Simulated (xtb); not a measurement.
**C2H8B2P2 (SMILES C#C[BH-]1[P@@H2+][BH2-][P@H2+]1) at GFN0-xTB**

Aim: the vertical singlet–triplet gap of C2H8B2P2 at GFN0-xTB, from 2 runs. 

Program for the calculation: xtb 6.7.1.

8 further runs of the same task are left out: 8 set aside as unsound or not needed.

### 1 The system as given

C2H8B2P2: 14 atoms, total charge 0, spin state singlet. SMILES: `C#C[BH-]1[P@@H2+][BH2-][P@H2+]1`. Geometry: relaxed at GFN2-xTB.

Bond lengths: C1–C2 1.202 Å, C2–B3 1.533 Å, B3–P4 1.971 Å, P4–B5 1.953 Å, B3–P6 1.971 Å, B5–P6 1.953 Å, C1–H7 1.051 Å, B3–H8 1.190 Å, P4–H9 1.392 Å, P4–H10 1.389 Å, B5–H11 1.182 Å, B5–H12 1.188 Å, P6–H13 1.389 Å, P6–H14 1.392 Å. Some angles: C1–C2–B3 179.5°, C2–B3–P4 115.9°, C2–B3–P6 115.9°, P4–B3–P6 85.0°, B3–P4–B5 90.9°, P4–B5–P6 86.0°, B3–P6–B5 90.9°, C2–C1–H7 179.6°, C2–B3–H8 116.5°, P4–B3–H8 109.6°.

### 2 Energy and gradient at GFN0-xTB

struc.xyz

```xyz
14
C2H8B2P2
C     -3.01955     0.82515     0.54800
C     -1.97813     0.22576     0.52533
B     -0.64344    -0.52854     0.49714
P      0.21290    -0.69700    -1.26961
B      1.95516    -0.26207    -0.50083
P      0.95149     0.52393     0.97904
H     -3.93409     1.34322     0.56826
H     -0.61387    -1.57838     1.05741
H      0.00823    -1.79594    -2.09964
H     -0.24401     0.25959    -2.16746
H      2.63512     0.47627    -1.12444
H      2.48180    -1.26036    -0.13055
H      0.74252     1.89006     0.83791
H      1.44586     0.57831     2.27941
```

Command:

```
$ xtb struc.xyz -u 0 --gfn0 --grad | tee run.log
```

Output:

```text
* xtb version 6.7.1
[...]
[WARNING] Please study the warnings concerning your input carefully
-1- prog_main_parseArguments: The use of '--gfn0' is discouraged, please use '--gfn 0' next time
########################################################################
[...]
          :  # basis functions                  52          :
[...]
          :  # electrons                        32          :
[...]
 Zeroth order Hamiltonian       ...        0 min,  0.000 sec (  9.491%)
[...]
         ::                     SUMMARY                     ::
         :::::::::::::::::::::::::::::::::::::::::::::::::::::
         :: total energy             -16.089499366146 Eh    ::
         :: gradient norm              0.015664845390 Eh/a0 ::
         :: HOMO-LUMO gap              4.666810017901 eV    ::
         ::.................................................::
         :: H0 energy                -16.279194847912 Eh    ::
         :: repulsion energy           0.269541615599 Eh    ::
         :: electrostat energy        -0.061858271435 Eh    ::
         :: -> Gsolv                   0.000000000000 Eh    ::
         ::    -> Gsasa                0.000000000000 Eh    ::
         ::    -> Gshift               0.000000000000 Eh    ::
         :: dispersion energy         -0.005088737762 Eh    ::
         :: short-range corr.         -0.012899124636 Eh    ::
         :: add. restraining           0.000000000000 Eh    ::
         :: total charge              -0.000000000000 e     ::
         :::::::::::::::::::::::::::::::::::::::::::::::::::::
[...]
        16        2.0000           -0.3979770             -10.8295 (HOMO)
        17                         -0.2264748              -6.1627 (LUMO)
[...]
     #   Z          covCN         q      C6AA      α(0)
     1   6 C        1.909    -0.301    41.047    10.335
     2   6 C        1.910     0.022    31.072     8.992
     3   5 B        3.727    -0.240    41.131    10.247
     4  15 P        4.682     0.280   151.786    22.076
     5   5 B        3.764    -0.324    44.045    10.594
     6  15 P        4.681     0.280   151.786    22.076
     7   1 H        0.928     0.173     1.247     1.746
     8   1 H        0.931     0.096     1.822     2.111
     9   1 H        0.977    -0.049     4.045     3.143
    10   1 H        0.977    -0.038     3.790     3.042
    11   1 H        0.935     0.096     1.817     2.108
    12   1 H        0.932     0.090     1.880     2.144
    13   1 H        0.977    -0.038     3.790     3.042
    14   1 H        0.977    -0.049     4.044     3.143
[...]
          | TOTAL ENERGY              -16.089499366146 Eh   |
          | GRADIENT NORM               0.015664845390 Eh/α |
          | HOMO-LUMO GAP               4.666810017901 eV   |
           -------------------------------------------------
[...]
```

Standard error:

```text
normal termination of xtb
```

Run time: 0.035 s. Hardware: 1 thread of Intel Xeon Platinum 8559C (Emerald Rapids), shared host.

### 3 The triplet, same level

mol.coord

```
$coord
     -5.706122519614      1.559307511735      1.035569916295  c
     -3.738123938906      0.426624569896      0.992729825050  c
     -1.215925377629     -0.998795845910      0.939458445596  b
      0.402322691933     -1.317139108864     -2.399215185086  p
      3.694716929823     -0.495240525481     -0.946431534996  b
      1.798055510320      0.990084208475      1.850117465054  p
     -7.434352649629      2.538317925120      1.073855767580  h
     -1.160046176124     -2.982705920587      1.998215301441  h
      0.015552446006     -3.393834736260     -3.967744560309  h
     -0.461112071670      0.490554004692     -4.095905786081  h
      4.979655105524      0.900019861376     -2.124883643574  h
      4.689922296096     -2.381735218433     -0.246703745570  h
      1.403159442057      3.571695759110      1.583420417085  h
      2.732279414551      1.092847515132      4.307460625733  h
$end
```

Command:

```
$ xtb mol.coord --gfn 0 --grad --json --chrg 0 --uhf 2 | tee mol.out
```

Output:

```text
* xtb version 6.7.1
[...]
          :  # basis functions                  52          :
[...]
          :  # electrons                        32          :
[...]
 Zeroth order Hamiltonian       ...        0 min,  0.000 sec (  9.838%)
[...]
         ::                     SUMMARY                     ::
         :::::::::::::::::::::::::::::::::::::::::::::::::::::
         :: total energy             -15.919041329589 Eh    ::
         :: gradient norm              0.216554646241 Eh/a0 ::
         :: HOMO-LUMO gap              0.046250885123 eV    ::
         ::.................................................::
         :: H0 energy                -16.108736811348 Eh    ::
         :: repulsion energy           0.269541615592 Eh    ::
         :: electrostat energy        -0.061858271435 Eh    ::
         :: -> Gsolv                   0.000000000000 Eh    ::
         ::    -> Gsasa                0.000000000000 Eh    ::
         ::    -> Gshift               0.000000000000 Eh    ::
         :: dispersion energy         -0.005088737762 Eh    ::
         :: short-range corr.         -0.012899124636 Eh    ::
         :: add. restraining           0.000000000000 Eh    ::
         :: total charge               0.000000000000 e     ::
         :::::::::::::::::::::::::::::::::::::::::::::::::::::
[...]
        17        0.7098           -0.2264748              -6.1627 (HOMO)
        18        0.2901           -0.2247752              -6.1164 (LUMO)
[...]
     #   Z          covCN         q      C6AA      α(0)
     1   6 c        1.909    -0.301    41.047    10.335
     2   6 c        1.910     0.022    31.072     8.992
     3   5 b        3.727    -0.240    41.131    10.247
     4  15 p        4.682     0.280   151.786    22.076
     5   5 b        3.764    -0.324    44.045    10.594
     6  15 p        4.681     0.280   151.786    22.076
     7   1 h        0.928     0.173     1.247     1.746
     8   1 h        0.931     0.096     1.822     2.111
     9   1 h        0.977    -0.049     4.045     3.143
    10   1 h        0.977    -0.038     3.790     3.042
    11   1 h        0.935     0.096     1.817     2.108
    12   1 h        0.932     0.090     1.880     2.144
    13   1 h        0.977    -0.038     3.790     3.042
    14   1 h        0.977    -0.049     4.044     3.143
[...]
          | TOTAL ENERGY              -15.919041329589 Eh   |
          | GRADIENT NORM               0.216554646241 Eh/α |
          | HOMO-LUMO GAP               0.046250885123 eV   |
           -------------------------------------------------
[...]
```

Standard error:

```text
normal termination of xtb
```

Wall time 0.039 s (1 thread of Intel Xeon Platinum 8559C (Emerald Rapids), shared host).

### 4 What came out

At GFN0-xTB:

```
                                        quantity          value
                           singlet: total energy   -16.08950 Eh
                          singlet: dipole moment         1.38 D
                            singlet: HOMO energy      -10.83 eV
                            singlet: LUMO energy       -6.16 eV
                          singlet: HOMO–LUMO gap        4.67 eV
                      singlet: dispersion energy  -13.36 kJ/mol
               singlet: largest force on an atom     0.474 eV/Å
         singlet: mean polarisability (D4 model)    104.8 bohr³
                           triplet: total energy   -15.91904 Eh
                          triplet: dipole moment        10.18 D
            triplet: HOMO energy (partly filled)       -6.16 eV
                            triplet: LUMO energy       -6.12 eV
                      triplet: dispersion energy  -13.36 kJ/mol
               triplet: largest force on an atom     8.471 eV/Å
         triplet: mean polarisability (D4 model)    104.8 bohr³
vertical energy of the triplet above the singlet       4.638 eV
```

The method runs without spin polarisation, so open shells lack the exchange term that lowers high spin: such gaps come out too high and can have the wrong sign. The largest force (singlet) is 0.47 eV/Å: the shape isn't a stationary point for this species at this level. At this shape the triplet lies 4.64 eV (448 kJ/mol) above the singlet.
